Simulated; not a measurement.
**CaZr3: which structure is lowest**

2 trial structures of CaZr3 are relaxed, then compared.

Computed with an electronic-structure code (DFT PBE, scalar-relativistic, plane waves, PAW, unless a step's input says otherwise).

## 1. The system as given

It takes space group Pm-3m (No. 221, cubic). Conventional cell: a = 4.221 Å, b = 4.221 Å, c = 4.221 Å, α = 90.00°, β = 90.00°, γ = 90.00°. Ca (site symmetry m-3m) is surrounded by 12 Zr at 2.98 Å. Zr (site symmetry 4/mmm) is surrounded by 4 Ca at 2.98 Å and 8 Zr at 2.98 Å.

As a file:

```cif
data_structure
_symmetry_space_group_name_H-M 'P 1'
_symmetry_Int_Tables_number 1
_cell_length_a 4.2210
_cell_length_b 4.2210
_cell_length_c 4.2210
_cell_angle_alpha 90.000
_cell_angle_beta 90.000
_cell_angle_gamma 90.000
_cell_volume 75.21
loop_
_atom_site_label
_atom_site_type_symbol
_atom_site_fract_x
_atom_site_fract_y
_atom_site_fract_z
_atom_site_occupancy
Ca1 Ca 0.00000 0.00000 0.00000 1
Zr1 Zr 0.00000 0.50000 0.50000 1
Zr2 Zr 0.50000 0.00000 0.50000 1
Zr3 Zr 0.50000 0.50000 0.00000 1
```

This is candidate A: Cu3Au (L1_2) type (Pm-3m, No. 221).

## 2. Quick check of gap, pressure and forces (candidate A)

Input file input.yaml:

```yaml
crystal:
  lattice:
    - [4.2210320545, 0.0, 0.0]
    - [0.0, 4.2210320545, 0.0]
    - [0.0, 0.0, 4.2210320545]
  atoms:
    - { symbol: Ca, position: [0.0, 0.0, 0.0] }
    - { symbol: Zr, position: [0.0, 0.5, 0.5] }
    - { symbol: Zr, position: [0.5, 0.0, 0.5] }
    - { symbol: Zr, position: [0.5, 0.5, 0.0] }
basis:
  ecutwfc: 420
kpoints:
  mp_grid: { grid: [4, 4, 4] }
hamiltonian:
  xc: pbe
scf:
  occupations: { method: gaussian, width: 0.1 }
  lower_state_search: "off"
output:
  forces: true
  stress: true
  eigenvalues: true
```

Launch:

```console
$ dft run input.yaml --threads 1 --pin off --max-ram 2560MiB --backend cpu --events-out ev --progress --plain --runs-dir out
```

Log, shortened:

```text
Warning: RAYON_NUM_THREADS=1 ignored (pool sized by the plan → 1); use --threads N
[...]
Pseudopotentials: kind: paw
Pseudopotential: Ca, paw, valence charge 10, recommended cutoff 420 eV (normal), Ca.paw
Pseudopotential: Zr, paw, valence charge 12, recommended cutoff 420 eV (normal), Zr.paw
Functional definition: PBE
[...]
Crystal: 4 atoms, lattice volume = 75.207 Å³
Basis set: ecut = 420 eV, 1419 PW (Γ), exchange–correlation on 60×60×60 points (8 copies of the dense FFT grid, shifted against one another)
Bands: 28, of which v1, the nominal top of the filled ones, is band 23 counted from 1 (22 counted from 0)
Symmetry: 48 space group operations
Space group: Pm-3m (ITA 221), of the structure as read, at distance tolerance 4.2e-5 Å
[...]
SCF converged after 6 iterations
Free energy (F): -14365.125264 eV
[...]
E sigma→0 (E₀):  -14365.119465 eV
Entropy (-TS):   -0.011599 eV (-2.900 meV/atom)
Fermi energy:    16.436871 eV
[...]
--- Forces (eV/Å), atoms counted from 1 ---
  atom   1  Ca    -0.00000000     0.00000000     0.00000000
  atom   2  Zr     0.00000000     0.00000000     0.00000000
  atom   3  Zr    -0.00000000    -0.00000000     0.00000000
  atom   4  Zr     0.00000000    -0.00000000     0.00000000
[...]
--- Stress (GPa, compression-positive) ---
       31.188277       0.000000       0.000000
        0.000000      31.188277       0.000000
        0.000000       0.000000      31.188277
  P = ⅓ Tr σ = 31.1883 GPa (311.883 kbar)
--- Band table (eV; the first three rows and the last of 10) ---
[...]
```

It took 0.82 s on 1 thread of Intel Xeon 6975P-C (Granite Rapids), shared host; peak memory 0.35 GiB.

The probe gives pressure 31.2 GPa, largest force 0.00 eV/Å, gap on this mesh none (metal). With stress or forces this large, a rough relaxation on a coarse mesh goes ahead of the careful one.

## 3. Rough relaxation on the coarse mesh (candidate A)

Changes to input.yaml since step 2:

```diff
@@ -23 +23,6 @@
   eigenvalues: true
+relax:
+  adjacent_minimum: "off"
+  f_tol: 0.04
+  max_steps: 70
+  cell: { stress_tol: 0.4 }
```

Launch:

```console
$ dft run input.yaml --threads 1 --pin off --max-ram 2560MiB --backend cpu --events-out ev --progress --plain --runs-dir out
```

Log:

```text
Warning: RAYON_NUM_THREADS=1 ignored (pool sized by the plan → 1); use --threads N
Engine: dft, x86_64-unknown-linux-gnu
[... 4 set-up lines as earlier in the session ...]
  parameter kappa = 0.804
  parameter beta = 0.06672455060314922
  exchange = pbe_x(kappa = kappa, mu = beta*pi^2/3)
  correlation = pbe_c(beta = beta)
Crystal: 4 atoms, lattice volume = 75.207 Å³
Basis set: ecut = 420 eV, 1419 PW (Γ), exchange–correlation on 60×60×60 points (8 copies of the dense FFT grid, shifted against one another)
Bands: 28, of which v1, the nominal top of the filled ones, is band 23 counted from 1 (22 counted from 0)
[... 2 set-up lines as earlier in the session ...]
k-points: 10 of 64
Non-local potential: Ca, projectors of the file, l = 0: 3, l = 1: 2, l = 2: 2
Non-local potential: Zr, projectors of the file, l = 0: 3, l = 1: 2, l = 2: 2, l = 3: 2
PAW form: soft (Blöchl's): semilocal exchange-correlation on the pseudo side does not see the compensation charge
PAW one-centre angular grid: Ca, 110 points (default); XC on 64 Gauss nodes
PAW one-centre angular grid: Zr, 590 points (default); XC on 64 Gauss nodes
Initial density: superposition of atomic densities (neutral atoms: chi_scale 0, normalization atom), corrected by the library's trained network
Initial wavefunctions: pseudopotential atomic-orbital guess
Functional: x = pbe(κ = 0.804, μ = 0.2195149727645171), c = pbe(β = 0.06672455060314922)
SCF iter   1: F=—  HF=-14365.127744 eV  |F-HF|=—  |Δ(HF+E_count)|=         —  Δρ=4.61e-3  dr2=2.14e-2  ethr=1.77e-3  ⟨swp⟩=5.0  Hψ=1195  notcnv=0
preconditioner: auto → Resta (q_TF=auto, 2.514 Å⁻¹)  ε∞=30.6  [insulator: Δε(μ)=0.232 eV  Ē_g=2.947 eV  σ=0.100 eV  W_gap=0.83  n_scr=18 (ndim 8)  ℏωp=16.0 eV  f_vac=0.000  D(μ)=2.41/eV (n_scr^D=18)  ε∞_Penn≈30.6]
SCF iter   2: F=—  HF=-14365.126353 eV  |F-HF|=—  |Δ(HF+E_count)|=   1.39e-3  Δρ=2.43e-3  dr2=4.97e-3  ethr=4.66e-5  ⟨swp⟩=1.7  Hψ=372  notcnv=0
SCF iter   3: F=—  HF=-14365.125380 eV  |F-HF|=—  |Δ(HF+E_count)|=   9.72e-4  Δρ=5.90e-4  dr2=3.90e-4  ethr=1.08e-5  ⟨swp⟩=2.0  Hψ=326  notcnv=0
SCF iter   4: F=—  HF=-14365.125293 eV  |F-HF|=—  |Δ(HF+E_count)|=   8.77e-5  Δρ=1.36e-4  dr2=1.13e-5  ethr=8.49e-7  ⟨swp⟩=2.0  Hψ=327  notcnv=0
SCF iter   5: F=—  HF=-14365.125264 eV  |F-HF|=—  |Δ(HF+E_count)|=   2.86e-5  Δρ=2.11e-5  dr2=1.83e-7  ethr=2.47e-8  ⟨swp⟩=2.1  Hψ=492  notcnv=0
SCF iter   6: F=-14365.125264 eV  HF=-14365.125264 eV  |F-HF|=3.61e-9  |Δ(HF+E_count)|=   7.26e-8  Δρ=2.89e-6  dr2=8.12e-9  ethr=2.17e-10  ⟨swp⟩=6.1  Hψ=1070  notcnv=0
SCF 1 converged in 6 iterations: F = -14365.125264 eV  dr2 = 8.12e-9
relax step   1: F+E_penalty+E_count = -14365.12526424 eV  Δ(F+E_penalty+E_count) = +0.000e0 eV  max|allowed force component| = 1.288e-28 eV/Å  Δτ_max = 0.0000 Å  P = +31.188 GPa  Ω = 75.207 Å³  (6 SCF iters, dr2 threshold 1.00e-7 eV, accepted)
Crystal: 4 atoms, lattice volume = 86.750 Å³
Basis set: ecut = 420 eV, 1743 PW (Γ), exchange–correlation on 60×60×60 points (8 copies of the dense FFT grid, shifted against one another)
Initial density: handed on by an earlier stage of this run
Initial wavefunctions: those handed on with the density
iter 1 solved again at ethr=2.17e-5 eV; its pass at ethr=3.10e-3 eV (dr2=9.96e-3 eV) is discarded
SCF iter   1: F=—  HF=-14366.626637 eV  |F-HF|=—  |Δ(HF+E_count)|=         —  Δρ=3.98e-3  dr2=1.08e-2  ethr=2.17e-5  ⟨swp⟩=2.0  Hψ=1435  notcnv=0
preconditioner: auto → Resta (q_TF=auto, 2.455 Å⁻¹)  ε∞=33.2  [insulator: Δε(μ)=0.103 eV  Ē_g=2.630 eV  σ=0.100 eV  W_gap=0.52  n_scr=18 (ndim 8)  ℏωp=14.9 eV  f_vac=0.000  D(μ)=3.55/eV (n_scr^D=26)  ε∞_Penn≈33.2]
SCF iter   2: F=—  HF=-14366.624582 eV  |F-HF|=—  |Δ(HF+E_count)|=   2.06e-3  Δρ=1.94e-3  dr2=2.38e-3  ethr=2.17e-5  ⟨swp⟩=2.4  Hψ=416  notcnv=0
SCF iter   3: F=—  HF=-14366.624552 eV  |F-HF|=—  |Δ(HF+E_count)|=   2.96e-5  Δρ=3.06e-4  dr2=1.02e-4  ethr=5.18e-6  ⟨swp⟩=2.2  Hψ=504  notcnv=0
SCF iter   4: F=—  HF=-14366.624629 eV  |F-HF|=—  |Δ(HF+E_count)|=   7.72e-5  Δρ=6.11e-5  dr2=5.31e-6  ethr=2.23e-7  ⟨swp⟩=2.1  Hψ=362  notcnv=0
SCF iter   5: F=-14366.624628 eV  HF=-14366.624628 eV  |F-HF|=5.65e-8  |Δ(HF+E_count)|=   8.12e-7  Δρ=1.52e-5  dr2=1.96e-7  ethr=8.70e-10  ⟨swp⟩=3.0  Hψ=1084  notcnv=0
SCF 2 converged in 5 iterations: F = -14366.624628 eV  dr2 = 1.96e-7
relax step   2: F+E_penalty+E_count = -14366.62462823 eV  Δ(F+E_penalty+E_count) = -1.499e0 eV  max|allowed force component| = 7.157e-30 eV/Å  Δτ_max = 0.0000 Å  P = +12.322 GPa  Ω = 86.750 Å³  energy of the carried Pulay correction = -1.582e-3 eV  (5 SCF iters, dr2 threshold 4.00e-7 eV, accepted)
Crystal: 4 atoms, lattice volume = 96.383 Å³
Basis set: ecut = 420 eV, 1863 PW (Γ), exchange–correlation on 60×60×60 points (8 copies of the dense FFT grid, shifted against one another)
iter 1 solved again at ethr=1.29e-5 eV; its pass at ethr=3.10e-3 eV (dr2=5.95e-3 eV) is discarded
SCF iter   1: F=—  HF=-14367.064168 eV  |F-HF|=—  |Δ(HF+E_count)|=         —  Δρ=2.41e-3  dr2=6.20e-3  ethr=1.29e-5  ⟨swp⟩=1.2  Hψ=1459  notcnv=0
preconditioner: auto → Resta (q_TF=auto, 2.412 Å⁻¹)  ε∞=34.9  [insulator: Δε(μ)=0.293 eV  Ē_g=2.430 eV  σ=0.100 eV  W_gap=0.77  n_scr=26 (ndim 8)  ℏωp=14.2 eV  f_vac=0.000  D(μ)=4.27/eV (n_scr^D=32)  ε∞_Penn≈34.9]
SCF iter   2: F=—  HF=-14367.063186 eV  |F-HF|=—  |Δ(HF+E_count)|=   9.82e-4  Δρ=1.17e-3  dr2=1.15e-3  ethr=1.29e-5  ⟨swp⟩=2.0  Hψ=327  notcnv=0
SCF iter   3: F=—  HF=-14367.063282 eV  |F-HF|=—  |Δ(HF+E_count)|=   9.57e-5  Δρ=2.51e-4  dr2=4.13e-5  ethr=2.49e-6  ⟨swp⟩=3.0  Hψ=540  notcnv=0
SCF iter   4: F=—  HF=-14367.063557 eV  |F-HF|=—  |Δ(HF+E_count)|=   2.76e-4  Δρ=4.66e-5  dr2=2.03e-6  ethr=8.97e-8  ⟨swp⟩=2.1  Hψ=372  notcnv=0
SCF iter   5: F=-14367.063558 eV  HF=-14367.063558 eV  |F-HF|=1.28e-8  |Δ(HF+E_count)|=   2.80e-7  Δρ=7.69e-6  dr2=6.39e-8  ethr=8.70e-10  ⟨swp⟩=4.9  Hψ=1194  notcnv=0
SCF 3 converged in 5 iterations: F = -14367.063558 eV  dr2 = 6.39e-8
relax step   3: F+E_penalty+E_count = -14367.06355757 eV  Δ(F+E_penalty+E_count) = -4.389e-1 eV  max|allowed force component| = 4.142e-30 eV/Å  Δτ_max = 0.0000 Å  P = +2.970 GPa  Ω = 96.383 Å³  energy of the carried Pulay correction = -2.740e-3 eV  (5 SCF iters, dr2 threshold 4.00e-7 eV, accepted)
Crystal: 4 atoms, lattice volume = 99.903 Å³
Basis set: ecut = 420 eV, 1935 PW (Γ), exchange–correlation on 60×60×60 points (8 copies of the dense FFT grid, shifted against one another)
iter 1 solved again at ethr=1.80e-6 eV; its pass at ethr=3.10e-3 eV (dr2=8.27e-4 eV) is discarded
SCF iter   1: F=—  HF=-14367.099253 eV  |F-HF|=—  |Δ(HF+E_count)|=         —  Δρ=7.07e-4  dr2=8.29e-4  ethr=1.80e-6  ⟨swp⟩=1.6  Hψ=1505  notcnv=0
preconditioner: auto → Resta (q_TF=auto, 2.397 Å⁻¹)  ε∞=35.5  [insulator: Δε(μ)=0.248 eV  Ē_g=2.365 eV  σ=0.100 eV  W_gap=0.76  n_scr=26 (ndim 8)  ℏωp=13.9 eV  f_vac=0.000  D(μ)=4.15/eV (n_scr^D=32)  ε∞_Penn≈35.5]
SCF iter   2: F=—  HF=-14367.099134 eV  |F-HF|=—  |Δ(HF+E_count)|=   1.19e-4  Δρ=3.59e-4  dr2=1.73e-4  ethr=1.80e-6  ⟨swp⟩=2.1  Hψ=328  notcnv=0
SCF iter   3: F=—  HF=-14367.099432 eV  |F-HF|=—  |Δ(HF+E_count)|=   2.99e-4  Δρ=9.07e-5  dr2=6.61e-6  ethr=3.76e-7  ⟨swp⟩=2.0  Hψ=347  notcnv=0
SCF iter   4: F=-14367.099434 eV  HF=-14367.099434 eV  |F-HF|=1.63e-8  |Δ(HF+E_count)|=   2.29e-6  Δρ=1.51e-5  dr2=2.50e-7  ethr=8.70e-10  ⟨swp⟩=3.2  Hψ=1139  notcnv=0
SCF 4 converged in 4 iterations: F = -14367.099434 eV  dr2 = 2.50e-7
relax step   4: F+E_penalty+E_count = -14367.09943443 eV  Δ(F+E_penalty+E_count) = -3.588e-2 eV  max|allowed force component| = 4.667e-30 eV/Å  Δτ_max = 0.0000 Å  P = +0.396 GPa  Ω = 99.903 Å³  energy of the carried Pulay correction = -3.132e-3 eV  (4 SCF iters, dr2 threshold 4.00e-7 eV, accepted)
Basis set: ecut = 420 eV, 1935 PW (Γ), exchange–correlation on 64×64×64 points (8 copies of the dense FFT grid, shifted against one another)
Initial wavefunctions: pseudopotential atomic-orbital guess (no wavefunctions were taken with the density)
iter 1 solved again at ethr=8.87e-8 eV; its pass at ethr=3.10e-3 eV (dr2=4.08e-5 eV) is discarded
SCF iter   1: F=—  HF=-14367.104933 eV  |F-HF|=—  |Δ(HF+E_count)|=         —  Δρ=2.98e-4  dr2=1.06e-5  ethr=8.87e-8  ⟨swp⟩=3.0  Hψ=2071  notcnv=0
preconditioner: auto → Resta (q_TF=auto, 2.397 Å⁻¹)  ε∞=35.5  [insulator: Δε(μ)=0.246 eV  Ē_g=2.365 eV  σ=0.100 eV  W_gap=0.75  n_scr=26 (ndim 8)  ℏωp=13.9 eV  f_vac=0.000  D(μ)=4.14/eV (n_scr^D=32)  ε∞_Penn≈35.5]
SCF iter   2: F=—  HF=-14367.104952 eV  |F-HF|=—  |Δ(HF+E_count)|=   1.93e-5  Δρ=1.59e-4  dr2=3.03e-6  ethr=2.30e-8  ⟨swp⟩=1.0  Hψ=280  notcnv=0
SCF iter   3: F=—  HF=-14367.104962 eV  |F-HF|=—  |Δ(HF+E_count)|=   1.03e-5  Δρ=4.96e-6  dr2=1.87e-8  ethr=6.58e-9  ⟨swp⟩=2.9  Hψ=521  notcnv=0
SCF iter   4: F=-14367.104962 eV  HF=-14367.104962 eV  |F-HF|=3.64e-11  |Δ(HF+E_count)|=   2.81e-9  Δρ=1.55e-6  dr2=2.44e-9  ethr=5.57e-12  ⟨swp⟩=4.4  Hψ=1049  notcnv=0
SCF 5 converged in 4 iterations: F = -14367.104962 eV  dr2 = 2.44e-9
relax step   5: F+E_penalty+E_count = -14367.10496230 eV  Δ(F+E_penalty+E_count) = -5.528e-3 eV  max|allowed force component| = 4.010e-30 eV/Å  Δτ_max = 0.0000 Å  P = +0.460 GPa  Ω = 99.903 Å³  stress off target by 4.60e-1 GPa  SCF on the basis re-selected at this cell (its energy is not comparable with the rows above)  (4 SCF iters)
basis re-selected at this cell: Δ(F+E_penalty+E_count) = -5.528e-3 eV, ΔP = +0.064 GPa vs the last step (what re-selecting the basis moved, of the pressure what is left beyond the Pulay correction that the steps carried, after the strain that the cell walked since its last selection, with what the two solves' SCF thresholds leave and, on support functions, any second-order correction that the steps lacked; it is no measure of the basis error at this ecutwfc). The dense FFT grid was sized anew with the basis: this SCF ran on 32×32×32 points, the steps before it on 30×30×30, so part of this shift can come from that change (see relax.cell in the input reference). This SCF's stress stands 4.60e-1 GPa from its target on what of the cell is left free (relax.cell.stress_tol is 4.00e-1 GPa) and its largest allowed force component is 4.01e-30 eV/Å (relax.f_tol is 4.00e-2 eV/Å): not within both, so this SCF does not close the relaxation
Crystal: 4 atoms, lattice volume = 100.558 Å³
iter 1 solved again at ethr=6.04e-8 eV; its pass at ethr=3.10e-3 eV (dr2=2.78e-5 eV) is discarded
SCF iter   1: F=—  HF=-14367.105913 eV  |F-HF|=—  |Δ(HF+E_count)|=         —  Δρ=1.30e-4  dr2=2.96e-5  ethr=6.04e-8  ⟨swp⟩=2.5  Hψ=1444  notcnv=0
preconditioner: auto → Resta (q_TF=auto, 2.395 Å⁻¹)  ε∞=35.7  [insulator: Δε(μ)=0.239 eV  Ē_g=2.353 eV  σ=0.100 eV  W_gap=0.75  n_scr=26 (ndim 8)  ℏωp=13.9 eV  f_vac=0.000  D(μ)=4.13/eV (n_scr^D=32)  ε∞_Penn≈35.7]
SCF iter   2: F=—  HF=-14367.105902 eV  |F-HF|=—  |Δ(HF+E_count)|=   1.17e-5  Δρ=6.64e-5  dr2=6.44e-6  ethr=6.04e-8  ⟨swp⟩=2.0  Hψ=327  notcnv=0
SCF iter   3: F=-14367.105902 eV  HF=-14367.105902 eV  |F-HF|=4.09e-8  |Δ(HF+E_count)|=   5.31e-8  Δρ=1.70e-5  dr2=2.47e-7  ethr=8.70e-10  ⟨swp⟩=3.2  Hψ=1050  notcnv=0
SCF 6 converged in 3 iterations: F = -14367.105902 eV  dr2 = 2.47e-7
relax step   6: F+E_penalty+E_count = -14367.10590178 eV  Δ(F+E_penalty+E_count) = -9.395e-4 eV  max|allowed force component| = 1.795e-29 eV/Å  Δτ_max = 0.0000 Å  P = +0.027 GPa  Ω = 100.558 Å³  energy of the carried Pulay correction = -5.178e-5 eV  (3 SCF iters, dr2 threshold 4.00e-7 eV, accepted)
iter 1 solved again at ethr=8.26e-8 eV; its pass at ethr=3.10e-3 eV (dr2=3.80e-5 eV) is discarded
SCF iter   1: F=—  HF=-14367.106005 eV  |F-HF|=—  |Δ(HF+E_count)|=         —  Δρ=2.19e-5  dr2=2.72e-7  ethr=8.26e-8  ⟨swp⟩=3.0  Hψ=2078  notcnv=0
preconditioner: auto → Resta (q_TF=auto, 2.395 Å⁻¹)  ε∞=35.7  [insulator: Δε(μ)=0.238 eV  Ē_g=2.353 eV  σ=0.100 eV  W_gap=0.75  n_scr=26 (ndim 8)  ℏωp=13.9 eV  f_vac=0.000  D(μ)=4.13/eV (n_scr^D=32)  ε∞_Penn≈35.7]
SCF iter   2: F=—  HF=-14367.105995 eV  |F-HF|=—  |Δ(HF+E_count)|=   9.94e-6  Δρ=1.33e-5  dr2=1.14e-7  ethr=5.92e-10  ⟨swp⟩=1.9  Hψ=387  notcnv=0
SCF iter   3: F=-14367.105995 eV  HF=-14367.105995 eV  |F-HF|=2.84e-10  |Δ(HF+E_count)|=   3.87e-8  Δρ=1.69e-6  dr2=2.39e-9  ethr=5.57e-12  ⟨swp⟩=3.2  Hψ=1173  notcnv=0
SCF 7 converged in 3 iterations: F = -14367.105995 eV  dr2 = 2.39e-9
relax step   7: F+E_penalty+E_count = -14367.10599527 eV  Δ(F+E_penalty+E_count) = -9.349e-5 eV  max|allowed force component| = 2.341e-29 eV/Å  Δτ_max = 0.0000 Å  P = +0.027 GPa  Ω = 100.558 Å³  stress off target by 2.66e-2 GPa  SCF on the basis re-selected at this cell (its energy is not comparable with the rows above)  (3 SCF iters)
basis re-selected at this cell: Δ(F+E_penalty+E_count) = -9.349e-5 eV, ΔP = -0.000 GPa vs the last step (what re-selecting the basis moved, of the pressure what is left beyond the Pulay correction that the steps carried, after the strain that the cell walked since its last selection, with what the two solves' SCF thresholds leave and, on support functions, any second-order correction that the steps lacked; it is no measure of the basis error at this ecutwfc). This SCF's stress stands 2.66e-2 GPa from its target on what of the cell is left free (relax.cell.stress_tol is 4.00e-1 GPa) and its largest allowed force component is 2.34e-29 eV/Å (relax.f_tol is 4.00e-2 eV/Å): within both
SCF converged after 3 iterations
Free energy (F): -14367.105995 eV
Harris-Foulkes:  -14367.105995 eV  (|F-HF|=2.84e-10)
Internal energy: -14367.085361 eV  (E = F + TS)
E sigma→0 (E₀):  -14367.095678 eV
Entropy (-TS):   -0.020634 eV (-5.159 meV/atom)
Fermi energy:    11.840518 eV
--- Per-component energies (eV) ---
  E_band       = -461.231053
  E_kinetic    = 1274.531209
  E_local      = -2689.135435  (includes V_loc(G=0)·N_el)
  E_nonlocal   = 307.499117
  E_hartree    = 846.882332
  E_xc         = -620.062476
  E_vxc        = -741.149275  (∫ρ·V_xc dr)
  E_paw        = -9721.140650  (= ΣΔE_a)
  E_vpaw       = -306.740919  (= ΣTr[D̂ρ^β])
  E_aug_tail   = 0.000067  (compensation charges beyond the density's cutoff)
  E_ewald      = -3765.659524
  E_smearing   = -0.020634  (= −TS)
  E_closure    = 0.000000  (closes the sum)
  Σ components = -14367.105995   (vs F -14367.105995, Δ=0.00e0)
--- Forces (eV/Å), atoms counted from 1 ---
  atom   1  Ca     0.00000000    -0.00000000     0.00000000
  atom   2  Zr     0.00000000    -0.00000000    -0.00000000
  atom   3  Zr     0.00000000    -0.00000000     0.00000000
  atom   4  Zr    -0.00000000    -0.00000000     0.00000000
  max |Σ_I F_I| component: 1.70e-29 eV/Å
--- Stress (GPa, compression-positive) ---
        0.026611       0.000000       0.000000
        0.000000       0.026611      -0.000000
        0.000000      -0.000000       0.026611
  P = ⅓ Tr σ = 0.0266 GPa (0.266 kbar)
--- Band table (eV; the first three rows and the last of 10) ---
  k-point 0: bands = ["-37.0487", "-36.9470", "-36.9470", "-28.3347", "-15.2882", "-15.2882", "-15.2882", "-14.9953", "-14.9953", "-14.9953", "-14.7758", "-14.7758", "-14.7758", "-9.4251", "-9.4251", "-9.4251", "6.6330", "9.2341", "9.5961", "9.5961", "10.2456", "10.2456", "10.2456", "13.2880", "13.2880", "13.2880", "14.5091", "14.5091"]
  k-point 1: bands = ["-37.0357", "-36.9599", "-36.9469", "-28.3350", "-15.2466", "-15.2466", "-15.2215", "-15.0112", "-15.0112", "-15.0005", "-14.8521", "-14.8026", "-14.8026", "-9.4428", "-9.4302", "-9.4302", "7.2205", "9.4911", "9.7816", "10.1162", "10.5156", "10.6189", "10.6189", "12.7332", "13.1279", "13.1279", "13.4454", "13.8461"]
  k-point 2: bands = ["-37.0146", "-36.9809", "-36.9467", "-28.3352", "-15.1874", "-15.1874", "-15.0936", "-15.0451", "-15.0451", "-15.0058", "-14.9896", "-14.8289", "-14.8289", "-9.4605", "-9.4352", "-9.4352", "8.4463", "8.8795", "10.2668", "10.9031", "10.9791", "11.4517", "11.4517", "11.9752", "11.9752", "12.0175", "12.9371", "13.3706"]
  k-point 9: bands = ["-36.9802", "-36.9802", "-36.9802", "-28.3341", "-15.4149", "-15.2768", "-15.2768", "-15.2768", "-14.8261", "-14.8261", "-14.8261", "-14.7643", "-14.7643", "-9.4300", "-9.4300", "-9.4300", "9.3768", "9.3768", "9.3768", "9.4585", "12.4960", "12.4960", "12.4960", "12.6584", "12.7721", "12.7721", "12.7721", "13.1601"]
--- Relaxed structure (5 steps of the walk, 5 accepted, 2 SCFs on fresh bases) ---
  F+E_penalty+E_count = -14367.10599527 eV   max|allowed force component| = 2.341e-29 eV/Å   (the final SCF, on the basis selected at the relaxed cell)
  cell:  # Å, volume = 100.5580 Å³
    - [4.650206582058453, 3.3703774026776627e-34, 4.276423536147513e-50]
    - [3.3703774026776627e-34, 4.650206582058453, 5.7777898331617076e-34]
    - [4.276423536147513e-50, 5.7777898331617076e-34, 4.650206582058453]
  atoms:
    - { symbol: Ca, position: [7.75658858588604e-34, -3.6501593345334864e-34, -4.5626991681667714e-35] }
    - { symbol: Zr, position: [-2.585529528627709e-34, 0.5, 0.5] }
    - { symbol: Zr, position: [0.5, -1.1075936958622059e-47, 0.5] }
    - { symbol: Zr, position: [0.5, 0.5, -4.562699168166598e-35] }
```

Run time: 6 s. Hardware: 1 thread of Intel Xeon 6975P-C (Granite Rapids), shared host; peak memory 0.39 GiB.

Step by step:

| step | energy from step 1 (eV/cell) | largest force component (eV/Å) | pressure (GPa) | volume (Å³) |
| --- | --- | --- | --- | --- |
| 1 | 0.0000 | 0.0000 | 31.19 | 75.21 |
| 2 | -1.4994 | 0.0000 | 12.32 | 86.75 |
| 3 | -1.9383 | 0.0000 | 2.97 | 96.38 |
| 4 | -1.9742 | 0.0000 | 0.40 | 99.90 |
| 5 | -1.9797 | 0.0000 | 0.46 | 99.90 |
| 6 | -1.9806 | 0.0000 | 0.03 | 100.56 |
| 7 | -1.9807 | 0.0000 | 0.03 | 100.56 |

Step 1 is the start. Steps 5, 7 each repeat the geometry before them on a plane-wave basis chosen anew, so the energy can jump there without any move.

|  | before | after | change |
| --- | --- | --- | --- |
| a (Å) | 4.221 | 4.650 | +10.2 % |
| b (Å) | 4.221 | 4.650 | +10.2 % |
| c (Å) | 4.221 | 4.650 | +10.2 % |
| volume (Å³/atom) | 18.80 | 25.14 | +33.7 % |
| shortest distance (Å) | 2.985 | 3.288 | +10.2 % |
| space group (0.01 Å) | Pm-3m | Pm-3m | same |

The run keeps the 48 symmetry operations of the start, so it could not have lowered the symmetry.

[end of part 1 of 4]
